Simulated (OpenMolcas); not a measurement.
# SnN2H4 (Sn(NH2)2) at MP2/ANO-RCC-VDZP (DKH2), part 2 of 2

OpenMolcas 26.06. The steps go on from the part before.

### Step 3. The distorted shape at the same level

mol.xyz

```xyz
7

Sn     0.156950     0.707782    -1.388802
N      1.648930     0.047972    -0.160112
H      2.638980     0.102832    -0.344632
H      1.528040    -0.400488     0.735828
N     -1.497420     0.042250    -0.022460
H     -2.486630     0.156170    -0.187430
H     -1.387170    -0.414470     0.870670
```

run.input

```
&GATEWAY
  Coord=mol.xyz
  Basis=ANO-RCC-VDZP
  Group=NoSym

&SEWARD

&SCF
  PrOrbitals=1 2

&MBPT2
  Frozen=20
```

Run with:

```bash
export MOLCAS_MEM=1860
pymolcas run.input > run.log
```

The log of the run:

```text
--- Start Module: gateway ---

                                              &GATEWAY

                       available to each process: 1.9 GB of memory, 1 thread

++    Symmetry information:
      ---------------------

                    Character Table for C1

                             E
                    a        1  x, y, xy, Rz, z, xz, Ry, yz, Rx, I
--

++    Basis set information:
      ----------------------

      Basis set label: SN.ANO-RCC...6S5P3D1F.

      Electronic valence basis set:
      ------------------
      Associated Effective Charge  50.000000 au
      Associated Actual Charge     50.000000 au
      Nuclear Model: Point charge

      Shell  nPrim  nBasis  Cartesian Spherical Contaminant
         s      22       6        X
         p      19       5        X
         d      13       3                 X
         f       5       1                 X

      Basis set label: N.ANO-RCC...3S2P1D.

      Electronic valence basis set:
      ------------------
      Associated Effective Charge   7.000000 au
      Associated Actual Charge      7.000000 au
      Nuclear Model: Point charge

      Shell  nPrim  nBasis  Cartesian Spherical Contaminant
         s      14       3        X
         p       9       2        X
         d       4       1                 X

      Basis set label: H.ANO-RCC...2S1P.

      Electronic valence basis set:
      ------------------
      Associated Effective Charge   1.000000 au
      Associated Actual Charge      1.000000 au
      Nuclear Model: Point charge

      Shell  nPrim  nBasis  Cartesian Spherical Contaminant
         s       8       2        X
         p       4       1        X

      Basis set label: N.ANO-RCC...3S2P1D.

      Electronic valence basis set:
      ------------------
      Associated Effective Charge   7.000000 au
      Associated Actual Charge      7.000000 au
      Nuclear Model: Point charge

      Shell  nPrim  nBasis  Cartesian Spherical Contaminant
         s      14       3        X
         p       9       2        X
         d       4       1                 X

      Basis set label: H.ANO-RCC...2S1P.

      Electronic valence basis set:
      ------------------
      Associated Effective Charge   1.000000 au
      Associated Actual Charge      1.000000 au
      Nuclear Model: Point charge

      Shell  nPrim  nBasis  Cartesian Spherical Contaminant
         s       8       2        X
         p       4       1        X
--

++    Molecular structure info:
      -------------------------

                    ************************************************
                    **** Cartesian Coordinates / bohr, angstrom ****
                    ************************************************

     Center  Label                x              y              z                     x              y              z
        1      SN1              0.296593       1.337514      -2.624455              0.156950       0.707782      -1.388802
        2      N2               3.116026       0.090654      -0.302568              1.648930       0.047972      -0.160112
        3      H3               4.986949       0.194324      -0.651260              2.638980       0.102832      -0.344632
        4      H4               2.887577      -0.756813       1.390513              1.528040      -0.400488       0.735828
        5      N5              -2.829714       0.079841      -0.042443             -1.497420       0.042250      -0.022460
        6      H6              -4.699050       0.295119      -0.354191             -2.486630       0.156170      -0.187430
        7      H7              -2.621371      -0.783235       1.645328             -1.387170      -0.414470       0.870670

                    ***************************************
                    *    InterNuclear Distances / bohr    *
                    ***************************************

               1 SN1           2 N2            3 H3            4 H4            5 N5            6 H6
    1 SN1      0.000000
    2 N2       3.859408        0.000000
    3 H3       5.215346        1.905961        0.000000
    4 H4       5.217220        1.907069        3.079101        0.000000
    5 N5       4.245270        5.951437        7.841173        5.953215        0.000000
    6 H6       5.585439        7.817920        9.691078        7.855410        1.907341        0.000000
    7 H7       5.589556        6.121741        8.007277        5.514902        1.907060        3.078582

               7 H7
    7 H7       0.000000

                    *******************************************
                    *    InterNuclear Distances / angstrom    *
                    *******************************************

               1 SN1           2 N2            3 H3            4 H4            5 N5            6 H6
    1 SN1      0.000000
    2 N2       2.042311        0.000000
    3 H3       2.759842        1.008591        0.000000
    4 H4       2.760834        1.009178        1.629390        0.000000
    5 N5       2.246500        3.149365        4.149370        3.150306        0.000000
    6 H6       2.955687        4.137065        5.128298        4.156904        1.009321        0.000000
    7 H7       2.957866        3.239486        4.237268        2.918360        1.009173        1.629116

               7 H7
    7 H7       0.000000

[... 71 lines left out ...]
      Nuclear repulsion energy =  238.41087556
[... 40 lines left out ...]
++ Convergence information
                                   SCF        iterations: Energy and convergence statistics
[... 19 lines left out ...]
       Convergence after  12 Iterations
[... 3 lines left out ...]
 *                                             SCF/KS-DFT Program, Final results                                             *
 *                                                       Final Results                                                       *
[... 82 lines left out ...]
      Total            charge=   -0.000000
--

++    Static properties:
      ------------------

      LoProp Charges per center

                   SN1      N2       H3       H4       N5       H6       H7
      Nuclear     50.0000   7.0000   1.0000   1.0000   7.0000   1.0000   1.0000
      Electronic -49.2265  -7.7803  -0.7898  -0.7914  -7.8020  -0.8020  -0.8080

      Total        0.7735  -0.7803   0.2102   0.2086  -0.8020   0.1980   0.1920
--

++    Natural Bond Order analysis
      ---------------------------
      Based on LoProp computed density
      -------------------------------------------------------------------------------------
      Atom A       Atom B       Bond Order | Atom A       Atom B       Bond Order
        SN1          N2             0.788  |   SN1          N5             0.778
      -------------------------------------------------------------------------------------
      NBO located      3.132 electrons involved in    2 bonds.
      NBO located      0.952 non-bonded electrons on atom SN1
      NBO located      0.995 non-bonded electrons on atom SN1
      NBO located      0.996 non-bonded electrons on atom SN1
      NBO located      1.002 non-bonded electrons on atom SN1
      NBO located      0.997 non-bonded electrons on atom SN1
      NBO located      0.998 non-bonded electrons on atom SN1
      NBO located      0.999 non-bonded electrons on atom SN1
      NBO located      0.999 non-bonded electrons on atom SN1
      NBO located      0.999 non-bonded electrons on atom SN1
      NBO located      1.000 non-bonded electrons on atom SN1
      NBO located      1.000 non-bonded electrons on atom SN1
      NBO located      1.000 non-bonded electrons on atom SN1
      NBO located      1.000 non-bonded electrons on atom SN1
      NBO located      1.000 non-bonded electrons on atom SN1
      NBO located      1.000 non-bonded electrons on atom SN1
      NBO located      1.000 non-bonded electrons on atom SN1
      NBO located      1.000 non-bonded electrons on atom SN1
      NBO located      1.000 non-bonded electrons on atom SN1
      NBO located      1.000 non-bonded electrons on atom SN1
      NBO located      1.000 non-bonded electrons on atom SN1
      NBO located      1.000 non-bonded electrons on atom SN1
      NBO located      1.000 non-bonded electrons on atom SN1
      NBO located      1.000 non-bonded electrons on atom SN1
      NBO located      0.997 non-bonded electrons on atom N2
      NBO located      0.997 non-bonded electrons on atom N5
      The remaining    7.892 electrons are to be considered as diffuse
--

++    Molecular properties:
      ---------------------

      Charge (e):
                      =   -0.0000
      Dipole Moment (debye):
      Origin of the operator (angstrom)=    0.1398    0.5632   -1.1057
                   X=  1.0217E+00               Y=  2.9117E-01               Z= -6.0465E-01           Total=  1.2224E+00
      Quadrupole Moment (debye*angstrom):
      Origin of the operator (angstrom)=    0.1398    0.5632   -1.1057
                  XX= -3.7189E+01              XY= -6.0902E-01              XZ=  8.5318E-01              YY= -3.9466E+01
                  YZ= -5.0484E-01              ZZ= -3.8725E+01
      In traceless form (debye*angstrom)
                  XX=  1.9068E+00              XY= -9.1353E-01              XZ=  1.2798E+00              YY= -1.5088E+00
                  YZ= -7.5726E-01              ZZ= -3.9808E-01
--

--- Stop Module: scf /rc=_RC_ALL_IS_WELL_ ---
--- Module scf spent 3 seconds ---

--- Start Module: mbpt2 ---

                                               &MBPT2

                       available to each process: 1.9 GB of memory, 1 thread

WARNING!
Default frozen orbitals as non valence orbitals is overwritten by user input.
Default values:  20

      Cartesian coordinates in angstrom:
      -----------------------------------------------------
      No.  Label        X            Y            Z
      -----------------------------------------------------
       1   SN1        0.15695000   0.70778200  -1.38880200
       2   N2         1.64893000   0.04797200  -0.16011200
       3   H3         2.63898000   0.10283200  -0.34463200
       4   H4         1.52804000  -0.40048800   0.73582800
       5   N5        -1.49742000   0.04225000  -0.02246000
       6   H6        -2.48663000   0.15617000  -0.18743000
       7   H7        -1.38717000  -0.41447000   0.87067000
      -----------------------------------------------------
      Nuclear repulsion energy =  238.41087556

      Contents of RUNFILE file:
      -------------------------

      Symmetry species                           1
                                                 a
      Number of basis functions                 91
      Frozen occupied orbitals                  20
      Active occupied orbitals                  14
      Active external orbitals                  57
      Deleted external orbitals                  0

      Reference numbers of frozen occupied orbitals according to the original input sequence
      symmetry species 1                        1  2  3  4  5  6  7  8  9 10 11 12 13 14 15 16 17 18 19 20

      Energies of the active occupied orbitals

      symmetry species 1                    -1.326221     -1.321586     -1.320919     -1.317098     -1.311190
                                            -1.091822     -1.051178     -0.625698     -0.620302     -0.587805
                                            -0.481508     -0.391634     -0.352229     -0.343466

      Energies of the active external orbitals

      symmetry species 1                     0.041285      0.087035      0.096380      0.165415      0.171474
                                             0.194418      0.267282      0.421146      0.502251      0.560834
                                             0.574753      0.596980      0.672424      0.707179      0.755066
                                             0.774398      0.862759      0.871848      0.901884      0.981215
[... 7 lines of this table left out ...]
                                             3.686512      3.819809

      ********************************************************************************************************
      *                                               Results                                                *
      ********************************************************************************************************

 Conventional algorithm used...

       SCF energy                           =    -6283.7877042286 a.u.
       Second-order correlation energy      =       -0.7788403764 a.u.

       Total energy                         =    -6284.5665446050 a.u.
       Reference weight ( Cref**2 )         =        0.81831

::    Total MBPT2 energy                            -6284.5665446050

       Zeroth-order energy (E0)             =    -3688.9801528336 a.u.

       Shanks-type energy S1(E)             =    -6284.5667784468 a.u.

       Data processing and timing information:

       Section                                              time(sec)
                                                          CPU  Elapsed

      Input data processing                              0.03      0.03
      Transformation of integrals                        0.23      0.28
      MBPT2 calculations (BJAI)                          0.00      0.00
      Total MBPT2 calculations                           0.26      0.31

--- Stop Module: mbpt2 /rc=_RC_ALL_IS_WELL_ ---

.##################.
.# Happy landing! #.
.##################.

    Timing: Wall=17.72 User=16.17 System=1.53
```

Wall time 18 s (1 thread of Arm Neoverse V2, shared host); peak memory 0.54 GiB.

### Step 4. Outcome

This closing draws on all 2 parts.

Level: MP2/ANO-RCC-VDZP (DKH2), 20 core orbitals frozen.

| quantity | value |
| --- | --- |
| first shape: total energy | -6284.58046 Eh |
| first shape: dipole moment (mean-field density) | 0.13 D |
| first shape: HOMO energy (Hartree–Fock orbitals) | -9.26 eV |
| first shape: LUMO energy (Hartree–Fock orbitals) | 1.49 eV |
| first shape: HOMO–LUMO gap (Hartree–Fock orbitals) | 10.75 eV |
| first shape: correlation energy (20 core orbitals frozen) | -777.7 mEh |
| distorted shape: total energy | -6284.56654 Eh |
| distorted shape: dipole moment (mean-field density) | 1.22 D |
| distorted shape: HOMO energy (Hartree–Fock orbitals) | -9.35 eV |
| distorted shape: LUMO energy (Hartree–Fock orbitals) | 1.12 eV |
| distorted shape: HOMO–LUMO gap (Hartree–Fock orbitals) | 10.47 eV |
| distorted shape: correlation energy (20 core orbitals frozen) | -778.8 mEh |
| energy change with the Sn1–N5 bond stretched from 2.042 to 2.247 Å | 0.379 eV |

**Reading.** With the Sn1–N5 bond stretched from 2.042 to 2.247 Å the energy rises by 0.38 eV (8.7 kcal/mol). The first shape isn't relaxed at this level, so the change isn't measured from a minimum. Mulliken charges (distorted shape) of the mean-field density run from -0.53 on N5 to +1.01 on Sn1.
